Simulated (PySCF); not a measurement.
# C₂H₆Cd: NMR shieldings, part 2 of 2

PySCF 2.14.0. Atoms count from 0. Earlier steps stand in the parts before.

## (5) NMR shieldings: PBE0/pcJ-1 Cd:dyall-v2z, spin-free

Job settings and geometry (Å):

```
{"job": {"xc": "PBE0", "basis": {"default": "pcJ-1", "Cd": "dyall-v2z"}, "rel": "sf", "two": true, "kind": "hnmr"}, "charge": 0, "multiplicity": 1}
Cd     0.023200     0.017930    -0.000130
C     -0.002360    -0.014380     2.212610
H     -0.437990     0.901740     2.612850
H      1.005340    -0.110050     2.617750
H     -0.592860    -0.855480     2.579140
C      0.005080     0.016700    -2.212450
H     -1.018280     0.015820    -2.589900
H      0.508130    -0.867490    -2.605390
H      0.509740     0.895220    -2.614470
```

Method: PBE0/pcJ-1 Cd:dyall-v2z GIAO NMR shielding, X2C without spin-orbit coupling but with the spin-dependent field terms, Gaussian nuclei, gas phase.

The program printed:

```text
spin-free SCF
coarse grid: 33400 points
cycle   1  E = -5673.3318156065  dE = -3.277e-01  |g| = 5.765e-01  |ddm| = 2.325e+00
cycle   2  E = -5673.2828622905  dE =  4.895e-02  |g| = 7.681e-01  |ddm| = 1.079e+00
cycle   3  E = -5673.4024866702  dE = -1.196e-01  |g| = 6.915e-02  |ddm| = 5.903e-01
cycle   4  E = -5673.4025340523  dE = -4.738e-05  |g| = 3.873e-02  |ddm| = 4.533e-02
cycle   5  E = -5673.4027820328  dE = -2.480e-04  |g| = 4.215e-03  |ddm| = 2.363e-02
cycle   6  E = -5673.4027845547  dE = -2.522e-06  |g| = 5.040e-04  |ddm| = 4.631e-03
final grid: 69056 points
cycle   7  E = -5673.4026573343  dE = -1.437e-06  |g| = 1.967e-03  |ddm| = 8.456e-04
cycle   8  E = -5673.4026573074  dE =  2.697e-08  |g| = 8.915e-04  |ddm| = 8.525e-04
cycle   9  E = -5673.4026573498  dE = -4.237e-08  |g| = 6.739e-04  |ddm| = 7.525e-04
cycle  10  E = -5673.4026573911  dE = -4.135e-08  |g| = 3.370e-05  |ddm| = 2.936e-04
cycle  11  E = -5673.4026573914  dE = -2.501e-10  |g| = 6.548e-06  |ddm| = 2.538e-05
converged SCF energy = -5673.4026573914
two-component SCF
cycle   1  E = -5673.4026573917  dE = -5.673e+03  |FDS-SDF| = 6.548e-06
cycle   2  E = -5673.4026573917  dE =  5.366e-11  |FDS-SDF| = 9.488e-06
converged, E = -5673.4026573917

Field gradients (au) and densities at the nuclei (bohr^-3)
atom        Vxx        Vyy        Vzz        centre      nuclear mean
  0 Cd     2.6690     2.6695    -5.3385     157170.056     153428.456
  1 C     -0.0012    -0.0027     0.0039        125.721        125.718
  2 H     -0.1507    -0.1632     0.3139          0.472          0.472
  3 H     -0.1509    -0.1634     0.3143          0.472          0.472
  4 H     -0.1503    -0.1626     0.3129          0.472          0.472
  5 C     -0.0012    -0.0027     0.0039        125.721        125.718
  6 H     -0.1506    -0.1629     0.3135          0.472          0.472
  7 H     -0.1507    -0.1632     0.3139          0.472          0.472
  8 H     -0.1511    -0.1637     0.3149          0.473          0.473
without picture change
  0 Cd                          -5.9429                    326697.707

Core orbital energies (eV)
atom   shell        mean    spread
  0 Cd 1s       -26570.764   0.000
  0 Cd 2s        -3967.730   0.000
  0 Cd 3s         -749.759   0.000
  0 Cd 4s         -112.319   0.000
  0 Cd 2p1/2     -3560.338   0.000
  0 Cd 2p3/2     -3560.312   0.052
  0 Cd 3p1/2      -615.037   0.000
  0 Cd 3p3/2      -614.945   0.185
  0 Cd 4p1/2       -72.171   0.000
  0 Cd 4p3/2       -72.071   0.200
  0 Cd 3d3/2      -403.457   0.000
  0 Cd 3d5/2      -403.303   0.045
  0 Cd 4d3/2       -14.682   0.486
  0 Cd 4d5/2       -14.397   0.063

Shielding tensors (ppm)
atom      isotropic    diamagn.    paramagn.     s11        s22        s33       span
  0 Cd     4063.31     4489.11     -425.80    3252.12    3252.32    5685.48    2433.37
  1 C       193.46      245.11      -51.65     187.58     187.75     205.06      17.48
  2 H        31.75       28.86        2.89      25.89      28.75      40.62      14.73
  3 H        31.76       28.85        2.91      25.89      28.74      40.64      14.75
  4 H        31.74       28.88        2.86      25.87      28.78      40.57      14.70
  5 C       193.52      245.10      -51.58     187.64     187.79     205.13      17.49
  6 H        31.75       28.88        2.87      25.88      28.78      40.59      14.71
  7 H        31.76       28.87        2.89      25.89      28.77      40.62      14.73
  8 H        31.76       28.85        2.92      25.90      28.73      40.66      14.76
```

Wall time 82 s (1 thread of Arm Neoverse V1, shared host); peak memory 1.3 GiB.

## (6) NMR shieldings: PBE0/pcJ-1 Cd:dyall-v2z, non-relativistic

The job, as its differences from that of step 5:

```diff
@@ -1,2 +1,2 @@
-{"job": {"xc": "PBE0", "basis": {"default": "pcJ-1", "Cd": "dyall-v2z"}, "rel": "sf", "two": true, "kind": "hnmr"}, "charge": 0, "multiplicity": 1}
+{"job": {"xc": "PBE0", "basis": {"default": "pcJ-1", "Cd": "dyall-v2z"}, "rel": "nr", "kind": "hnmr"}, "charge": 0, "multiplicity": 1}
 Cd     0.023200     0.017930    -0.000130
```

Level: PBE0/pcJ-1 Cd:dyall-v2z GIAO NMR shielding, non-relativistic, Gaussian nuclei, gas phase.

The program printed:

```text
non-relativistic SCF
coarse grid: 33400 points
cycle   1  E = -5546.5641152076  dE = -1.352e+02  |g| = 6.254e+00  |ddm| = 2.742e+00
cycle   2  E = -5546.4714453157  dE =  9.267e-02  |g| = 2.518e+00  |ddm| = 1.535e+00
cycle   3  E = -5546.5955600777  dE = -1.241e-01  |g| = 1.578e+00  |ddm| = 1.617e+00
cycle   4  E = -5546.8179424675  dE = -2.224e-01  |g| = 2.022e-01  |ddm| = 7.981e-01
cycle   5  E = -5546.8226713369  dE = -4.729e-03  |g| = 1.701e-02  |ddm| = 1.301e-01
cycle   6  E = -5546.8226791361  dE = -7.799e-06  |g| = 1.111e-02  |ddm| = 1.601e-02
cycle   7  E = -5546.8227091334  dE = -3.000e-05  |g| = 3.796e-04  |ddm| = 8.496e-03
cycle   8  E = -5546.8227091797  dE = -4.634e-08  |g| = 1.008e-04  |ddm| = 6.951e-04
final grid: 69056 points
cycle   9  E = -5546.8226213291  dE = -2.796e-08  |g| = 3.909e-04  |ddm| = 6.713e-04
cycle  10  E = -5546.8226213278  dE =  1.286e-09  |g| = 1.188e-04  |ddm| = 1.994e-04
cycle  11  E = -5546.8226213262  dE =  1.521e-09  |g| = 1.438e-04  |ddm| = 2.177e-04
cycle  12  E = -5546.8226213314  dE = -5.150e-09  |g| = 1.156e-05  |ddm| = 1.130e-04
converged SCF energy = -5546.8226213314
check of the scalar solution
cycle   1  E = -5546.8226213314  dE = -5.547e+03  |FDS-SDF| = 1.156e-05
cycle   2  E = -5546.8226213314  dE =  2.910e-11  |FDS-SDF| = 9.814e-06
converged, E = -5546.8226213314

Field gradients (au) and densities at the nuclei (bohr^-3)
atom        Vxx        Vyy        Vzz        centre      nuclear mean
  0 Cd     2.5233     2.5238    -5.0471      77049.630      76809.394
  1 C      0.0174     0.0190    -0.0363        125.144        125.141
  2 H     -0.1504    -0.1648     0.3152          0.472          0.472
  3 H     -0.1506    -0.1651     0.3156          0.472          0.472
  4 H     -0.1500    -0.1642     0.3142          0.472          0.472
  5 C      0.0174     0.0189    -0.0363        125.144        125.141
  6 H     -0.1503    -0.1645     0.3148          0.472          0.472
  7 H     -0.1504    -0.1648     0.3152          0.472          0.472
  8 H     -0.1508    -0.1653     0.3162          0.472          0.472

Core orbital energies (eV)
atom   shell        mean    spread
  0 Cd 1s       -25734.926   0.000
  0 Cd 2s        -3761.420   0.000
  0 Cd 3s         -707.692   0.000
  0 Cd 4s         -104.264   0.000
  0 Cd 2p        -3504.320   0.055
  0 Cd 3p         -602.804   0.201
  0 Cd 4p          -70.128   0.260
  0 Cd 3d         -409.249   0.193
  0 Cd 4d          -15.265   0.468

Shielding tensors (ppm)
atom      isotropic    diamagn.    paramagn.     s11        s22        s33       span
  0 Cd     3277.14     4818.01    -1540.87    2521.01    2521.20    4789.21    2268.21
  1 C       197.93      246.80      -48.87     194.59     194.76     204.45       9.87
  2 H        32.01       28.99        3.02      26.05      28.93      41.06      15.02
  3 H        32.02       28.98        3.04      26.05      28.91      41.08      15.03
  4 H        32.00       29.01        2.99      26.03      28.95      41.02      14.98
  5 C       197.99      246.80      -48.80     194.65     194.81     204.53       9.88
  6 H        32.01       29.01        3.00      26.04      28.96      41.04      15.00
  7 H        32.02       29.00        3.02      26.05      28.94      41.06      15.02
  8 H        32.02       28.98        3.04      26.06      28.90      41.11      15.05
```

It took 29 s on 1 thread of Arm Neoverse V1, shared host; peak memory 1.1 GiB.

## (7) NMR shieldings: GIAO PBE0/pcJ-1 Cd:def2-TZVP, core potentials from Rb on, else non-relativistic

The job, as its differences from that of step 6:

```diff
@@ -1,2 +1,2 @@
-{"job": {"xc": "PBE0", "basis": {"default": "pcJ-1", "Cd": "dyall-v2z"}, "rel": "nr", "kind": "hnmr"}, "charge": 0, "multiplicity": 1}
+{"job": {"xc": "PBE0", "basis": {"default": "pcJ-1", "Cd": "def2-TZVP"}, "rel": "ecp", "pop": false, "kind": "hnmr"}, "charge": 0, "multiplicity": 1}
 Cd     0.023200     0.017930    -0.000130
```

Level: GIAO PBE0/pcJ-1 Cd:def2-TZVP NMR shielding, scalar-relativistic core potentials on the heavy atoms, no spin-orbit coupling, gas phase.

The program printed:

```text
coarse grid: 33400 points
cycle   1  E = -245.7826211027  dE = -1.084e+01  |g| = 3.392e+00  |ddm| = 6.181e+00
cycle   2  E = -219.0141540375  dE =  2.677e+01  |g| = 7.370e+00  |ddm| = 2.092e+01
cycle   3  E = -246.5916088928  dE = -2.758e+01  |g| = 2.023e+00  |ddm| = 2.081e+01
cycle   4  E = -247.2073453839  dE = -6.157e-01  |g| = 1.074e+00  |ddm| = 3.513e+00
cycle   5  E = -247.4449856944  dE = -2.376e-01  |g| = 2.571e-01  |ddm| = 8.966e-01
cycle   6  E = -247.4598419734  dE = -1.486e-02  |g| = 4.178e-02  |ddm| = 2.331e-01
cycle   7  E = -247.4602268416  dE = -3.849e-04  |g| = 6.879e-03  |ddm| = 3.885e-02
cycle   8  E = -247.4602365629  dE = -9.721e-06  |g| = 3.923e-04  |ddm| = 6.768e-03
final grid: 69056 points
cycle   9  E = -247.4602349021  dE = -8.811e-09  |g| = 5.398e-04  |ddm| = 8.554e-04
cycle  10  E = -247.4602348406  dE =  6.149e-08  |g| = 7.694e-04  |ddm| = 1.022e-03
cycle  11  E = -247.4602349550  dE = -1.144e-07  |g| = 5.221e-05  |ddm| = 5.809e-04
cycle  12  E = -247.4602349556  dE = -6.048e-10  |g| = 9.062e-06  |ddm| = 4.610e-05
converged SCF energy = -247.4602349556

GIAO shielding tensors (ppm)
atom      isotropic    diamagn.    paramagn.     s11        s22        s33       span
  0 Cd         nan         nan         nan        nan        nan        nan        nan
  1 C      191.561     247.809     -56.248    185.573    185.749    203.362     17.790
  2 H       31.750      29.195       2.555     26.056     28.741     40.454     14.399
  3 H       31.754      29.187       2.567     26.061     28.727     40.475     14.414
  4 H       31.740      29.210       2.530     26.043     28.768     40.409     14.366
  5 C      191.623     247.808     -56.185    185.639    185.796    203.435     17.796
  6 H       31.752      29.217       2.535     26.049     28.776     40.431     14.381
  7 H       31.755      29.205       2.550     26.054     28.758     40.454     14.399
  8 H       31.762      29.187       2.575     26.067     28.721     40.498     14.432
```

It took 8.4 s on 1 thread of Arm Neoverse V1, shared host; peak memory 0.99 GiB.

An atom whose core is replaced by a potential has no meaningful shielding, so its row holds no numbers.

## (8) Shieldings side by side

```csv
run,Cd0,C1,C5,H8,H3,H2,H7,time
"step 2, PBE0/pcJ-1 Cd:dyall-v2z, spin–orbit",4063.7,185.7,185.8,31.7,31.7,31.7,31.7,1.8 min
"step 3, PBE0/pcJ-1 Cd:dyall-v2z, spin–orbit (one-electron part alone)",4057.4,185.5,185.6,31.7,31.7,31.7,31.7,1.8 min
"step 4, PBE0/pcJ-1 Cd:dyall-v2z, spin-free",3314.9,192.2,192.3,31.8,31.8,31.8,31.8,33 s
"step 5, PBE0/pcJ-1 Cd:dyall-v2z, spin-free with spin-dependent field terms",4063.3,193.5,193.5,31.8,31.8,31.8,31.8,82 s
"step 6, PBE0/pcJ-1 Cd:dyall-v2z, non-relativistic",3277.1,197.9,198.0,32.0,32.0,32.0,32.0,29 s
"step 7, GIAO PBE0/pcJ-1 Cd:def2-TZVP, core potentials from Rb on, else non-relativistic",–,191.6,191.6,31.8,31.8,31.8,31.8,8.4 s
```

## (9) Results

The summary covers parts 1 to 2.

| quantity | value |
| --- | --- |
| energy from spin-orbit coupling (step 2, PBE0/pcJ-1 Cd:dyall-v2z, spin–orbit) | -0.6347 Eh |
| shieldings (step 2, PBE0/pcJ-1 Cd:dyall-v2z, spin–orbit) | Cd0 4063.7, C1 185.7, C5 185.8 ppm |
| energy from spin-orbit coupling (step 3, PBE0/pcJ-1 Cd:dyall-v2z, spin–orbit (one-electron part alone)) | -0.6959 Eh |
| shieldings (step 3, PBE0/pcJ-1 Cd:dyall-v2z, spin–orbit (one-electron part alone)) | Cd0 4057.4, C1 185.5, C5 185.6 ppm |
| shieldings (step 4, PBE0/pcJ-1 Cd:dyall-v2z, spin-free) | Cd0 3314.9, C1 192.2, C5 192.3 ppm |
| shieldings (step 5, PBE0/pcJ-1 Cd:dyall-v2z, spin-free with spin-dependent field terms) | Cd0 4063.3, C1 193.5, C5 193.5 ppm |
| shieldings (step 6, PBE0/pcJ-1 Cd:dyall-v2z, non-relativistic) | Cd0 3277.1, C1 197.9, C5 198.0 ppm |
| shieldings (step 7, GIAO PBE0/pcJ-1 Cd:def2-TZVP, core potentials from Rb on, else non-relativistic) | C1 191.6, C5 191.6 ppm |

What this shows: In step 2, Cd0 has the widest tensor, 2499 ppm. The steps not marked spin–orbit leave spin-orbit coupling out. Cd0 moves most between the runs, by 787 ppm; the labels say what changes from run to run. The geometry comes from tight binding, which is rough for metal atoms, and these values hang on it.
